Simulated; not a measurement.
# Nudged elastic band run: Zr4Si2SbO16, charge +1

The input (input.yaml):

```yaml
crystal:
  lattice:
    - [6.5592, 0.0, 0.0]
    - [0.0, 6.5592, 0.0]
    - [0.0, 0.0, 5.9553]
  atoms:
    - { symbol: Zr, position: [0.02066946, 0.51173749, 0.27426224] }
    - { symbol: Zr, position: [0.00118579, 0.01293617, 0.02337416] }
    - { symbol: Si, position: [-0.01205448, 0.01058678, 0.52232027] }
    - { symbol: O, position: [0.50732944, 0.27852242, 0.70274697] }
    - { symbol: O, position: [0.65718209, 0.12006138, 0.0675503] }
    - { symbol: O, position: [-0.01905713, 0.19621085, 0.34034719] }
    - { symbol: O, position: [0.3308156, 0.02296006, 0.05914183] }
    - { symbol: O, position: [0.49737934, 0.03714805, 0.21265847] }
    - { symbol: O, position: [0.17020602, 0.02796643, 0.70651472] }
    - { symbol: O, position: [0.43444547, 0.81814371, 0.46329976] }
    - { symbol: O, position: [0.33156174, 0.42892438, 0.20092758] }
    - { symbol: Zr, position: [0.48398684, -0.04105152, 0.74079034] }
    - { symbol: Zr, position: [0.50778068, 0.53741468, 0.48939822] }
    - { symbol: Sb, position: [0.54872805, 0.40841521, -0.01292888] }
    - { symbol: Si, position: [0.00955776, 0.51919404, 0.76631588] }
    - { symbol: O, position: [-0.00142108, 0.83254791, 0.33077502] }
    - { symbol: O, position: [0.19145974, 0.50251977, 0.5830872] }
    - { symbol: O, position: [0.5104694, 0.66221293, 0.83858004] }
    - { symbol: O, position: [0.82253734, 0.53478244, 0.59005652] }
    - { symbol: O, position: [0.03647006, 0.69725237, 0.95502776] }
    - { symbol: O, position: [0.70945323, 0.53501038, 0.21079053] }
    - { symbol: O, position: [-0.02752371, 0.33066924, 0.94374384] }
    - { symbol: O, position: [0.80496405, -0.01635899, 0.70572692] }
total_charge: 1
basis:
  ecutwfc: 420.0
kpoints:
  mp_grid: { grid: [2, 2, 2] }
hamiltonian:
  xc: pbe
  pseudopotentials: { kind: paw, paw: { folder: soft_1 } }
scf:
  occupations: { method: gaussian, width: 0.05 }
  lower_state_search: "off"
neb:
  images: 7
  f_tol: 0.03
  initial_path: idpp
  max_iterations: 37
  spring: 1.0
  final_atoms:
    - { symbol: Zr, position: [0.0, 0.5, 0.2339343] }
    - { symbol: Zr, position: [0.0, 0.0, -0.02391431] }
    - { symbol: Si, position: [0.0, 0.0, 0.48562791] }
    - { symbol: O, position: [0.5, 0.32823004, 0.83746158] }
    - { symbol: O, position: [0.69771738, 0.0, 0.04280056] }
    - { symbol: O, position: [0.0, 0.18469333, 0.30514831] }
    - { symbol: O, position: [0.30228262, 0.0, 0.04280056] }
    - { symbol: O, position: [0.5, 0.19363992, 0.47582415] }
    - { symbol: O, position: [0.18675928, 0.0, 0.66413099] }
    - { symbol: O, position: [0.5, 0.80636008, 0.47582415] }
    - { symbol: O, position: [0.33221607, 0.5, 0.20184222] }
    - { symbol: Zr, position: [0.5, 0.0, 0.76104305] }
    - { symbol: Zr, position: [0.5, 0.5, 0.52802218] }
    - { symbol: Sb, position: [0.5, 1.0, 0.25714842] }
    - { symbol: Si, position: [0.0, 0.5, 0.7414633] }
    - { symbol: O, position: [0.0, 0.81530667, 0.30514831] }
    - { symbol: O, position: [0.18317586, 0.5, 0.55993782] }
    - { symbol: O, position: [0.5, 0.67176996, 0.83746158] }
    - { symbol: O, position: [0.81682414, 0.5, 0.55993782] }
    - { symbol: O, position: [0.0, 0.68497768, 0.92119195] }
    - { symbol: O, position: [0.66778393, 0.5, 0.20184222] }
    - { symbol: O, position: [0.0, 0.31502232, 0.92119195] }
    - { symbol: O, position: [0.81324072, 0.0, 0.66413099] }
  order_check: true
```

Command:

```bash
$ dft run input.yaml --threads 2 --pin off --max-ram 5120MiB --backend cpu --events-out ev --progress --plain --runs-dir out
```

Output, in part (warnings, iteration lines):

```
NEB end point (image 0): max|allowed force component| = 2.955e-2 eV/Å (the criterion of neb.relax_end_points is 1.000e-2)
NEB end point (image 8): max|allowed force component| = 7.072e-3 eV/Å (the criterion of neb.relax_end_points is 1.000e-2)
NEB iter   1: max|band force component| = 5.919e0 eV/Å  barrier→ = 9.4869 eV  barrier← = 4.3301 eV  Δτ_max = 0.2000 Å  (116 SCF iters)
NEB iter   2: max|band force component| = 4.638e0 eV/Å  barrier→ = 5.6180 eV  barrier← = 0.4612 eV  Δτ_max = 0.2000 Å  (115 SCF iters)
NEB iter   3: max|band force component| = 4.813e0 eV/Å  barrier→ = 5.1568 eV  barrier← = 0.0000 eV  Δτ_max = 0.2000 Å  (108 SCF iters)
NEB iter   4: max|band force component| = 4.850e0 eV/Å  barrier→ = 5.1568 eV  barrier← = 0.0000 eV  Δτ_max = 0.1014 Å  (94 SCF iters)
NEB iter   5: max|band force component| = 1.544e0 eV/Å  barrier→ = 5.1568 eV  barrier← = 0.0000 eV  Δτ_max = 0.2000 Å  (92 SCF iters)
NEB iter   6: max|band force component| = 1.884e0 eV/Å  barrier→ = 5.1568 eV  barrier← = 0.0000 eV  Δτ_max = 0.1011 Å  (105 SCF iters)
NEB iter   7: max|band force component| = 1.507e0 eV/Å  barrier→ = 5.1568 eV  barrier← = 0.0000 eV  Δτ_max = 0.1024 Å  (100 SCF iters)
NEB iter   8: max|band force component| = 1.649e0 eV/Å  barrier→ = 5.1568 eV  barrier← = 0.0000 eV  Δτ_max = 0.1016 Å  (97 SCF iters)
[... lines left out ...]
NEB iter  37: max|band force component| = 7.397e-1 eV/Å  barrier→ = 5.1568 eV  barrier← = 0.0000 eV  Δτ_max = 0.1005 Å  (85 SCF iters)
Error: NEB band did not converge after 37 iterations: max|band force component| = 7.40e-1 eV/Å (threshold 3.0e-2); raise `neb.max_iterations` in a new run, which can start from the last band evaluated (`neb.initial_path`, with `crystal.atoms` and `neb.final_atoms` set to its first and last images), …
```

It did not converge within its limit. The band didn't meet its force threshold, so its energies are provisional: the largest band force was still 0.74 eV/Å, and over the last iterations the top stayed at 5.16 eV. Neighbouring images lie up to 3.2 Å apart, so the band is torn or far too coarse. Inner images lie below an end point, which means an intermediate or an end that isn't the lowest structure nearby. Limits of this set-up: coarse k mesh, no spin, though dangling bonds at a vacancy may carry it, a small cell, in which the defect meets its images, charged cell in a uniform background, uncorrected.

Final band (atoms are numbered from 1 in the order of the input):

```json
{"image": "0", "path coordinate (Å)": "0.00", "energy (eV)": "0.00", "Zr1–Sb14 (Å)": "3.60", "O4–Sb14 (Å)": "1.91", "O5–O8 (Å)": "1.46"}
{"image": "1", "path coordinate (Å)": "1.81", "energy (eV)": "0.69", "Zr1–Sb14 (Å)": "3.66", "O4–Sb14 (Å)": "1.91", "O5–O8 (Å)": "1.44"}
{"image": "2", "path coordinate (Å)": "3.61", "energy (eV)": "1.18", "Zr1–Sb14 (Å)": "3.50", "O4–Sb14 (Å)": "3.70", "O5–O8 (Å)": "1.45"}
{"image": "3", "path coordinate (Å)": "5.40", "energy (eV)": "0.72", "Zr1–Sb14 (Å)": "3.63", "O4–Sb14 (Å)": "3.61", "O5–O8 (Å)": "1.40"}
{"image": "4", "path coordinate (Å)": "7.09", "energy (eV)": "1.78", "Zr1–Sb14 (Å)": "3.62", "O4–Sb14 (Å)": "3.57", "O5–O8 (Å)": "1.36"}
{"image": "5", "path coordinate (Å)": "9.44", "energy (eV)": "1.84", "Zr1–Sb14 (Å)": "3.63", "O4–Sb14 (Å)": "3.53", "O5–O8 (Å)": "3.47"}
{"image": "6", "path coordinate (Å)": "12.62", "energy (eV)": "-0.78", "Zr1–Sb14 (Å)": "3.75", "O4–Sb14 (Å)": "4.08", "O5–O8 (Å)": "2.87"}
{"image": "7", "path coordinate (Å)": "15.78", "energy (eV)": "1.96", "Zr1–Sb14 (Å)": "3.70", "O4–Sb14 (Å)": "3.71", "O5–O8 (Å)": "2.89"}
{"image": "8", "path coordinate (Å)": "18.88", "energy (eV)": "5.16", "Zr1–Sb14 (Å)": "4.64", "O4–Sb14 (Å)": "3.30", "O5–O8 (Å)": "3.15"}
```

Run time: 41 min on 2 threads of Arm Neoverse V2 (shared host), peak memory 1.3 GiB.
